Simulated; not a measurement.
# CH₄BOSb with the probe F-: a probe moved round a molecule

How does the energy of CH₄BOSb (SMILES [BH]1C[O][SbH]1) with the probe F- change over two coordinates at once? A grid of runs gives the map.

The runs use an electronic-structure code; RHF/def2-SVPD.

## 1. The system as given

8 atoms, charge 0, spin multiplicity 1.

Atoms are counted from 1 here; the program's logs count them from 0.

Bond lengths: B1–C2 1.562 Å, B1–Sb4 2.273 Å, B1–H5 1.208 Å, C2–O3 1.443 Å, C2–H6 1.121 Å, C2–H7 1.121 Å, O3–Sb4 2.090 Å, Sb4–H8 1.754 Å. Angles: C2–B1–Sb4 87.6°, C2–B1–H5 132.5°, Sb4–B1–H5 139.9°, B1–C2–O3 107.1°, B1–C2–H6 111.4°, B1–C2–H7 112.6°, O3–C2–H6 110.5°, O3–C2–H7 111.1°, H6–C2–H7 104.2°, C2–O3–Sb4 98.1°, B1–Sb4–O3 67.2°, B1–Sb4–H8 83.6°, O3–Sb4–H8 93.8°.

Coordinates:

```
atom    x (Å)    y (Å)    z (Å)
  B1  -0.3702   0.5815  -0.6983
  C2   0.7117   0.3601   0.4063
  O3   0.9121  -1.0640   0.5254
 Sb4  -0.4854  -1.6793  -0.9021
  H5  -0.8930   1.5768  -1.1408
  H6   0.3894   0.7941   1.3880
  H7   1.6753   0.8850   0.1763
  H8  -1.8478  -1.5114   0.1895
```

This geometry comes from a loose relaxation at PBE in a small basis, which is not shown.

## 2. The minimum at this level

Input file input.yaml:

```yaml
crystal:
  periodic: [false, false, false]
  atoms:
    - { symbol: B, position_ang: [-0.370157, 0.581526, -0.698305] }
    - { symbol: C, position_ang: [0.711724, 0.360139, 0.40627] }
    - { symbol: O, position_ang: [0.912097, -1.06399, 0.525377] }
    - { symbol: Sb, position_ang: [-0.485412, -1.679256, -0.902083] }
    - { symbol: H, position_ang: [-0.89302, 1.576797, -1.140771] }
    - { symbol: H, position_ang: [0.389375, 0.794074, 1.387977] }
    - { symbol: H, position_ang: [1.675257, 0.884998, 0.17628] }
    - { symbol: H, position_ang: [-1.847764, -1.511389, 0.189455] }
basis:
  gaussian: { orbitals: def2-SVPD }
hamiltonian:
  xc: hf
output:
  forces: true
relax:
  f_tol: 0.003
  max_steps: 120
```

The run is started by

```sh
> dft run input.yaml --threads 1 --pin off --max-ram 2560MiB --backend cpu --events-out ev --progress --plain --runs-dir out
```

Output, cut to the lines that bear on the results:

```text
Warning: RAYON_NUM_THREADS=1 ignored (pool sized by the plan → 1); use --threads N
[...]
Functional definition: HF
[...]
1475 factors; integrals over basis functions are off by at most 2.9e-4 eV
[...]
mean field -10308.42559509 eV, -378.8276533178 hartree, gradient 6.4e-5 eV, S^2 0.000000; 0 other end points of the search recorded, 0 dependent functions left out
[...]
reference -10308.42559509 eV, -378.8276533178 hartree; 23, 23 occupied and 104, 104 virtual orbitals, 1475 factors
relax step   1: F+E_penalty+E_count = -10308.42559509 eV  Δ(F+E_penalty+E_count) = +0.000e0 eV  max|allowed force component| = 1.196e0 eV/Å  Δτ_max = 0.0000 Å  (53 SCF iters, accepted)
[...]
relax step   3: F+E_penalty+E_count = -10308.55642813 eV  Δ(F+E_penalty+E_count) = -3.649e-2 eV  max|allowed force component| = 2.473e-1 eV/Å  Δτ_max = 0.0610 Å  (41 SCF iters, accepted)
[...]
relax step   5: F+E_penalty+E_count = -10308.55900953 eV  Δ(F+E_penalty+E_count) = -2.320e-4 eV  max|allowed force component| = 4.571e-2 eV/Å  Δτ_max = 0.0026 Å  (42 SCF iters, accepted)
[...]
relax step   7: F+E_penalty+E_count = -10308.55905828 eV  Δ(F+E_penalty+E_count) = -4.876e-5 eV  max|allowed force component| = 7.700e-3 eV/Å  Δτ_max = 0.0016 Å  (43 SCF iters, accepted)
[...]
relax step   9: F+E_penalty+E_count = -10308.55906839 eV  Δ(F+E_penalty+E_count) = -4.027e-6 eV  max|allowed force component| = 5.643e-3 eV/Å  Δτ_max = 0.0043 Å  (43 SCF iters, accepted)
[...]
relax step  10: F+E_penalty+E_count = -10308.55907523 eV  Δ(F+E_penalty+E_count) = -6.832e-6 eV  max|allowed force component| = 3.471e-3 eV/Å  Δτ_max = 0.0013 Å  (42 SCF iters, accepted)
[...]
relax step  11: F+E_penalty+E_count = -10308.55907597 eV  Δ(F+E_penalty+E_count) = -7.397e-7 eV  max|allowed force component| = 1.167e-3 eV/Å  Δτ_max = 0.0008 Å  (43 SCF iters, accepted)
1475 factors; integrals over basis functions are off by at most 2.8e-4 eV
[...]
mean field -10308.55907597 eV, -378.8325586494 hartree, gradient 1.5e-5 eV, S^2 0.000000; 1 other end points of the search recorded, 0 dependent functions left out
[...]
reference -10308.55907597 eV, -378.8325586494 hartree; 23, 23 occupied and 104, 104 virtual orbitals, 1475 factors
Total energy: -10308.55907597 eV, -378.8325586494 hartree
Atom 0 at    -0.368392     0.628047    -0.713204 Å, force     0.000034     0.000098     0.000409 eV/Å
Atom 1 at     0.720124     0.378964     0.410518 Å, force    -0.001155    -0.000604    -0.000083 eV/Å
Atom 2 at     0.849607    -1.026749     0.486762 Å, force     0.001167    -0.000085     0.000317 eV/Å
Atom 3 at    -0.517639    -1.641610    -0.861608 Å, force    -0.000321     0.000161     0.000295 eV/Å
Atom 4 at    -0.826651     1.630014    -1.168950 Å, force    -0.000058     0.000017    -0.000069 eV/Å
Atom 5 at     0.389569     0.796938     1.372249 Å, force     0.000104     0.000198    -0.000310 eV/Å
Atom 6 at     1.684873     0.854720     0.191473 Å, force     0.000096    -0.000080    -0.000075 eV/Å
Atom 7 at    -1.839391    -1.677425     0.226961 Å, force     0.000132     0.000294    -0.000484 eV/Å
Dipole moment:    -0.293492     0.277152    -0.301702 e Å
```

Wall time 80 s (1 thread of Intel Xeon Platinum 8259CL at 2.50GHz (Skylake/Cascade Lake), shared host); peak memory 0.33 GiB.

Step by step:

```csv
step,energy from step 1 (eV),largest force component (eV/Å)
1,0.0000,1.1958
2,-0.0943,0.8270
3,-0.1308,0.2473
4,-0.1332,0.1016
5,-0.1334,0.0457
6,-0.1334,0.0331
7,-0.1335,0.0077
8,-0.1335,0.0065
9,-0.1335,0.0056
10,-0.1335,0.0035
11,-0.1335,0.0012
```

Close pairs (by a distance rule), those that changed most:

| bond | before (Å) | after (Å) | change (Å) |
| --- | --- | --- | --- |
| O3–Sb4 | 2.090 | 2.016 | -0.074 |
| Sb4–H8 | 1.754 | 1.713 | -0.041 |
| C2–O3 | 1.443 | 1.414 | -0.029 |
| C2–H7 | 1.121 | 1.098 | -0.023 |
| B1–C2 | 1.562 | 1.584 | +0.022 |
| C2–H6 | 1.121 | 1.099 | -0.021 |
| B1–H5 | 1.208 | 1.192 | -0.016 |
| B1–Sb4 | 2.273 | 2.279 | +0.007 |

## 3. Reference: F− by itself, as typed

Input file input.yaml:

```yaml
crystal:
  periodic: [false, false, false]
  atoms:
    - { symbol: F, position_ang: [0.0, 0.0, 0.0] }
total_charge: -1
basis:
  gaussian: { orbitals: def2-SVPD }
hamiltonian:
  xc: hf
```

The run is started by

```sh
> dft run input.yaml --threads 1 --pin off --max-ram 2560MiB --backend cpu --events-out ev --progress --plain --runs-dir out
```

Output:

```text
Warning: RAYON_NUM_THREADS=1 ignored (pool sized by the plan → 1); use --threads N
Engine: dft, x86_64-unknown-linux-gnu
[... 1 set-up line as earlier in the session ...]
  exchange = exact_x
  correlation = 0
184 factors; their error is unknown
mean field evaluation 1: about -2700.6682 eV, gradient 3.9e1 eV
mean field evaluation 2: about -2701.6895 eV, gradient 3.1e1 eV
mean field evaluation 4: about -2703.0516 eV, gradient 1.2e-1 eV
mean field evaluation 8: about -2703.1861 eV, gradient 1.5e-4 eV
mean field -2703.18607270 eV, -99.3402558863 hartree, gradient 3.6e-6 eV, S^2 0.000000; 0 other end points of the search recorded, 0 dependent functions left out
reference -2703.18607270 eV, -99.3402558863 hartree; 5, 5 occupied and 18, 18 virtual orbitals, 184 factors
Total energy: -2703.18607270 eV, -99.3402558863 hartree
```

Run time: 0.08 s. Hardware: 1 thread of Intel Xeon Platinum 8259CL at 2.50GHz (Skylake/Cascade Lake), shared host; peak memory 0.076 GiB.

## 4. Plan of the scan

The probe is moved over a plane parallel to the molecule's main plane, 4.01 Å above it (x and y are the axes of that plane, centred on the molecule).

The axes are (1) x of the probe's F atom: 13 values from −3.12 Å; (2) y of the probe's F atom: 15 values from −3.64 Å.

Nothing else is relaxed (molecule and probe rigid). Energies count from molecule and probe far apart, each relaxed in its own basis (no counterpoise correction). Points are written as (first, second).

The probe F- moves over a plane: parallel to the molecule's main plane, 4.01 Å above it. The molecule is turned into the frame of its main axes, as the inputs below show.

Below, 3 of the grid's runs; all are launched alike.

## 5. The run at (1.56 Å, −1.04 Å)

Input file input.yaml:

```yaml
crystal:
  periodic: [false, false, false]
  atoms:
    - { symbol: B, position_ang: [-0.522262, -1.18423, -0.009819] }
    - { symbol: C, position_ang: [-1.086796, 0.295754, 0.014888] }
    - { symbol: O, position_ang: [0.059236, 1.123072, -0.012683] }
    - { symbol: Sb, position_ang: [1.549822, -0.234595, 0.007614] }
    - { symbol: H, position_ang: [-1.068314, -2.244158, -0.014527] }
    - { symbol: H, position_ang: [-1.678031, 0.471793, 0.925023] }
    - { symbol: H, position_ang: [-1.756307, 0.517592, -0.826308] }
    - { symbol: H, position_ang: [1.651233, -0.363953, 1.712394] }
    - { symbol: F, position_ang: [1.56, -1.04, 4.01] }
total_charge: -1
basis:
  gaussian: { orbitals: def2-SVPD }
hamiltonian:
  xc: hf
output:
  forces: true
```

The run is started by

```sh
> dft run input.yaml --threads 1 --pin off --max-ram 2560MiB --backend cpu --events-out ev --progress --plain --runs-dir out
```

Output, cut to the lines that bear on the results:

```text
Warning: RAYON_NUM_THREADS=1 ignored (pool sized by the plan → 1); use --threads N
[...]
[... 1 set-up line as earlier in the session ...]
[...]
1576 factors; integrals over basis functions are off by at most 9.4e-4 eV
[...]
mean field -13012.09772367 eV, -478.1857714282 hartree, gradient 1.6e-5 eV, S^2 0.000000; 0 other end points of the search recorded, 0 dependent functions left out
[...]
reference -13012.09772367 eV, -478.1857714282 hartree; 28, 28 occupied and 122, 122 virtual orbitals, 1576 factors
Total energy: -13012.09772367 eV, -478.1857714282 hartree
Atom 0 at    -0.522262    -1.184230    -0.009819 Å, force     0.333184     0.034107     0.073204 eV/Å
Atom 1 at    -1.086796     0.295754     0.014888 Å, force     0.135202     0.148078     0.137294 eV/Å
Atom 2 at     0.059236     1.123072    -0.012683 Å, force    -0.481083     0.259303    -0.213903 eV/Å
Atom 3 at     1.549822    -0.234595     0.007614 Å, force     0.071664    -0.356489     0.398510 eV/Å
Atom 4 at    -1.068314    -2.244158    -0.014527 Å, force    -0.081541    -0.035875    -0.032119 eV/Å
Atom 5 at    -1.678031     0.471793     0.925023 Å, force     0.026920    -0.008532     0.013924 eV/Å
Atom 6 at    -1.756307     0.517592    -0.826308 Å, force    -0.041506     0.005715    -0.087839 eV/Å
Atom 7 at     1.651233    -0.363953     1.712394 Å, force     0.036490    -0.065200    -0.009068 eV/Å
Atom 8 at     1.560000    -1.040000     4.010000 Å, force     0.000671     0.018893    -0.280004 eV/Å
Dipole moment:    -0.453842     0.233195    -2.982466 e Å
```

Run time: 7.3 s. Hardware: 1 thread of Intel Xeon Platinum 8259CL at 2.50GHz (Skylake/Cascade Lake), shared host; peak memory 0.38 GiB.

Energy on the map's scale: −34.0 kJ/mol.

## 6. The run at (0.52 Å, −1.04 Å)

input.yaml, as its differences from that of step 5:

```diff
@@ -11,3 +11,3 @@
     - { symbol: H, position_ang: [1.651233, -0.363953, 1.712394] }
-    - { symbol: F, position_ang: [1.56, -1.04, 4.01] }
+    - { symbol: F, position_ang: [0.52, -1.04, 4.01] }
 total_charge: -1
```

The run is started by

```sh
> dft run input.yaml --threads 1 --pin off --max-ram 2560MiB --backend cpu --events-out ev --progress --plain --runs-dir out
```

Output, cut to the lines that bear on the results:

```text
Warning: RAYON_NUM_THREADS=1 ignored (pool sized by the plan → 1); use --threads N
[...]
[... 1 set-up line as earlier in the session ...]
[...]
1576 factors; integrals over basis functions are off by at most 9.4e-4 eV
[...]
mean field -13012.07040902 eV, -478.1847676334 hartree, gradient 1.3e-5 eV, S^2 0.000000; 0 other end points of the search recorded, 0 dependent functions left out
[...]
reference -13012.07040902 eV, -478.1847676334 hartree; 28, 28 occupied and 122, 122 virtual orbitals, 1576 factors
Total energy: -13012.07040902 eV, -478.1847676334 hartree
Atom 0 at    -0.522262    -1.184230    -0.009819 Å, force     0.195973     0.014137     0.224806 eV/Å
Atom 1 at    -1.086796     0.295754     0.014888 Å, force     0.044016     0.097722     0.169338 eV/Å
Atom 2 at     0.059236     1.123072    -0.012683 Å, force    -0.266518     0.234563    -0.232096 eV/Å
Atom 3 at     1.549822    -0.234595     0.007614 Å, force    -0.000080    -0.238451     0.389254 eV/Å
Atom 4 at    -1.068314    -2.244158    -0.014527 Å, force    -0.031735    -0.022568    -0.067096 eV/Å
Atom 5 at    -1.678031     0.471793     0.925023 Å, force     0.077909    -0.047474     0.003857 eV/Å
Atom 6 at    -1.756307     0.517592    -0.826308 Å, force    -0.023172     0.010379    -0.106685 eV/Å
Atom 7 at     1.651233    -0.363953     1.712394 Å, force    -0.029323    -0.032821    -0.147377 eV/Å
Atom 8 at     0.520000    -1.040000     4.010000 Å, force     0.032930    -0.015487    -0.234002 eV/Å
Dipole moment:     0.325041     0.229234    -3.032811 e Å
```

Run time: 7.8 s. Hardware: 1 thread of Intel Xeon Platinum 8259CL at 2.50GHz (Skylake/Cascade Lake), shared host; peak memory 0.38 GiB.

That is −31.4 kJ/mol from the zero.

## 7. Grid point (−3.12 Å, 1.04 Å)

input.yaml, as its differences from that of step 6:

```diff
@@ -11,3 +11,3 @@
     - { symbol: H, position_ang: [1.651233, -0.363953, 1.712394] }
-    - { symbol: F, position_ang: [0.52, -1.04, 4.01] }
+    - { symbol: F, position_ang: [-3.12, 1.04, 4.01] }
 total_charge: -1
```

The run is started by

```sh
> dft run input.yaml --threads 1 --pin off --max-ram 2560MiB --backend cpu --events-out ev --progress --plain --runs-dir out
```

Output, cut to the lines that bear on the results:

```text
Warning: RAYON_NUM_THREADS=1 ignored (pool sized by the plan → 1); use --threads N
[...]
[... 1 set-up line as earlier in the session ...]
[...]
1576 factors; integrals over basis functions are off by at most 9.4e-4 eV
[...]
mean field -13011.85268491 eV, -478.1767664199 hartree, gradient 1.2e-5 eV, S^2 0.000000; 0 other end points of the search recorded, 0 dependent functions left out
[...]
reference -13011.85268491 eV, -478.1767664199 hartree; 28, 28 occupied and 122, 122 virtual orbitals, 1576 factors
Total energy: -13011.85268491 eV, -478.1767664199 hartree
Atom 0 at    -0.522262    -1.184230    -0.009819 Å, force    -0.194754     0.148055     0.098623 eV/Å
Atom 1 at    -1.086796     0.295754     0.014888 Å, force    -0.160905    -0.219567     0.149782 eV/Å
Atom 2 at     0.059236     1.123072    -0.012683 Å, force     0.450446     0.022410    -0.214173 eV/Å
Atom 3 at     1.549822    -0.234595     0.007614 Å, force    -0.225504     0.174795     0.151633 eV/Å
Atom 4 at    -1.068314    -2.244158    -0.014527 Å, force     0.036481    -0.036177    -0.037144 eV/Å
Atom 5 at    -1.678031     0.471793     0.925023 Å, force     0.015154    -0.013569     0.038137 eV/Å
Atom 6 at    -1.756307     0.517592    -0.826308 Å, force    -0.001659     0.009266    -0.035855 eV/Å
Atom 7 at     1.651233    -0.363953     1.712394 Å, force     0.052943    -0.014389    -0.064710 eV/Å
Atom 8 at    -3.120000     1.040000     4.010000 Å, force     0.027797    -0.070824    -0.086293 eV/Å
Dipole moment:     3.332864    -1.467520    -3.354500 e Å
```

It took 7.3 s on 1 thread of Intel Xeon Platinum 8259CL at 2.50GHz (Skylake/Cascade Lake), shared host; peak memory 0.37 GiB.

On the map this point reads −10.4 kJ/mol.

## 8. Energy over the grid

195 points were computed. Energies in kJ/mol, from molecule and probe far apart, each relaxed in its own basis (no counterpoise correction):

```
y of the probe's F atom (Å) ↓, x of the probe's F atom (Å) →  −3.12  −2.60  −2.08  −1.56  −1.04  −0.52   0.00   0.52   1.04   1.56   2.08   2.60   3.12
                                                        3.64    5.3    6.6    8.1    9.6   11.1   12.1   12.4   12.0   10.9    9.4    7.7    6.1    4.7
                                                        3.12    3.2    4.4    5.9    7.6    9.3   10.5   10.9   10.4    9.1    7.3    5.4    3.8    2.5
                                                        2.60    0.5    1.4    2.7    4.4    6.2    7.6    8.1    7.5    6.0    4.0    2.1    0.5   −0.4
                                                        2.08   −2.9   −2.5   −1.6    0.0    1.9    3.3    3.9    3.1    1.4   −0.8   −2.6   −3.8   −4.2
                                                        1.56   −6.6   −7.0   −6.6   −5.4   −3.7   −2.3   −2.0   −3.0   −4.9   −7.1   −8.6   −9.0   −8.6
                                                        1.04  −10.4  −11.5  −11.8  −11.2  −10.0   −9.0   −9.0  −10.3  −12.5  −14.6  −15.5  −15.0  −13.5
                                                        0.52  −13.6  −15.4  −16.5  −16.7  −16.2  −15.8  −16.2  −18.0  −20.6  −22.6  −22.8  −21.0  −18.2
                                                        0.00  −16.0  −18.4  −20.2  −21.1  −21.5  −21.8  −22.7  −24.8  −27.6  −29.5  −29.0  −26.1  −22.2
                                                       −0.52  −17.4  −20.2  −22.5  −24.3  −25.4  −26.3  −27.4  −29.4  −31.9  −33.5  −32.6  −29.1  −24.7
                                                       −1.04  −18.0  −21.0  −23.7  −25.9  −27.6  −28.9  −30.0  −31.4  −33.1  −34.0  −32.9  −29.7  −25.5
                                                       −1.56  −18.0  −20.9  −23.7  −26.2  −28.1  −29.5  −30.4  −31.2  −32.0  −32.2  −31.0  −28.4  −24.9
                                                       −2.08  −17.4  −20.1  −22.8  −25.2  −27.1  −28.4  −29.1  −29.5  −29.7  −29.4  −28.3  −26.2  −23.5
                                                       −2.60  −16.4  −18.8  −21.2  −23.3  −25.0  −26.2  −26.7  −26.9  −26.8  −26.4  −25.4  −23.7  −21.5
                                                       −3.12  −15.3  −17.3  −19.3  −21.1  −22.5  −23.5  −23.9  −24.1  −23.9  −23.4  −22.5  −21.2  −19.5
                                                       −3.64  −14.0  −15.7  −17.3  −18.7  −19.9  −20.7  −21.1  −21.2  −21.1  −20.6  −19.9  −18.8  −17.5
```

On the same grid, largest force on an atom (eV/Å):

| y of the probe's F atom (Å) ↓, x of the probe's F atom (Å) → | −3.12 | −2.60 | −2.08 | −1.56 | −1.04 | −0.52 | 0.00 | 0.52 | 1.04 | 1.56 | 2.08 | 2.60 | 3.12 |
| --- | --- | --- | --- | --- | --- | --- | --- | --- | --- | --- | --- | --- | --- |
| 3.64 | 0.36 | 0.38 | 0.39 | 0.40 | 0.40 | 0.40 | 0.40 | 0.40 | 0.39 | 0.37 | 0.34 | 0.31 | 0.28 |
| 3.12 | 0.39 | 0.41 | 0.42 | 0.42 | 0.43 | 0.43 | 0.44 | 0.45 | 0.44 | 0.42 | 0.39 | 0.36 | 0.32 |
| 2.60 | 0.42 | 0.44 | 0.44 | 0.45 | 0.45 | 0.47 | 0.48 | 0.49 | 0.48 | 0.46 | 0.44 | 0.41 | 0.37 |
| 2.08 | 0.45 | 0.46 | 0.47 | 0.46 | 0.46 | 0.49 | 0.51 | 0.52 | 0.52 | 0.50 | 0.48 | 0.46 | 0.42 |
| 1.56 | 0.48 | 0.49 | 0.48 | 0.47 | 0.47 | 0.50 | 0.52 | 0.53 | 0.53 | 0.52 | 0.51 | 0.50 | 0.47 |
| 1.04 | 0.50 | 0.51 | 0.50 | 0.47 | 0.46 | 0.49 | 0.51 | 0.51 | 0.51 | 0.51 | 0.52 | 0.53 | 0.52 |
| 0.52 | 0.51 | 0.51 | 0.50 | 0.46 | 0.44 | 0.46 | 0.48 | 0.48 | 0.47 | 0.49 | 0.52 | 0.55 | 0.55 |
| 0.00 | 0.50 | 0.50 | 0.48 | 0.44 | 0.40 | 0.42 | 0.44 | 0.44 | 0.47 | 0.54 | 0.58 | 0.57 | 0.58 |
| −0.52 | 0.48 | 0.48 | 0.46 | 0.41 | 0.36 | 0.39 | 0.42 | 0.44 | 0.51 | 0.58 | 0.62 | 0.61 | 0.61 |
| −1.04 | 0.45 | 0.44 | 0.42 | 0.40 | 0.39 | 0.37 | 0.41 | 0.46 | 0.52 | 0.59 | 0.62 | 0.63 | 0.64 |
| −1.56 | 0.41 | 0.40 | 0.40 | 0.41 | 0.40 | 0.36 | 0.41 | 0.48 | 0.54 | 0.59 | 0.63 | 0.65 | 0.65 |
| −2.08 | 0.37 | 0.37 | 0.40 | 0.40 | 0.39 | 0.36 | 0.41 | 0.48 | 0.55 | 0.60 | 0.64 | 0.65 | 0.63 |
| −2.60 | 0.33 | 0.36 | 0.38 | 0.38 | 0.37 | 0.33 | 0.39 | 0.47 | 0.53 | 0.58 | 0.61 | 0.61 | 0.60 |
| −3.12 | 0.31 | 0.34 | 0.35 | 0.35 | 0.33 | 0.31 | 0.37 | 0.43 | 0.49 | 0.53 | 0.56 | 0.56 | 0.55 |
| −3.64 | 0.29 | 0.31 | 0.32 | 0.31 | 0.30 | 0.29 | 0.34 | 0.39 | 0.44 | 0.48 | 0.50 | 0.50 | 0.49 |

## 9. What came out

```
                       quantity                                                                            value
                   lowest point                          (1.56 Å, −1.04 Å) [nearest 1 H at 2.40 Å], −34.0 kJ/mol
         highest computed point                                   (0.00 Å, 3.64 Å), 46.4 kJ/mol above the lowest
largest force on an atom (eV/Å)  0.28 at (3.12 Å, 3.64 Å) to 0.65 at (2.60 Å, −1.56 Å); 0.59 at the lowest point
        time for the whole task                                                  27 min on 1 thread, shared host
```

The lowest computed point is at (1.56 Å, −1.04 Å) [nearest 1 H at 2.40 Å], −34.0 kJ/mol from molecule and probe far apart, each relaxed in its own basis (no counterpoise correction). The grid is coarse, so the lowest point of the scanned range may lie between grid points; coordinates that were held can hide deeper minima. The grid shows no other well, apart from its symmetry copies. The highest computed point, (0.00 Å, 3.64 Å), lies 46.4 kJ/mol above the lowest. Near the minimum the curvatures are about 0.088 and 0.12 eV/Å² along the soft and the stiff direction. No counterpoise correction was made, so wells between separate parts tend to come out somewhat too deep.
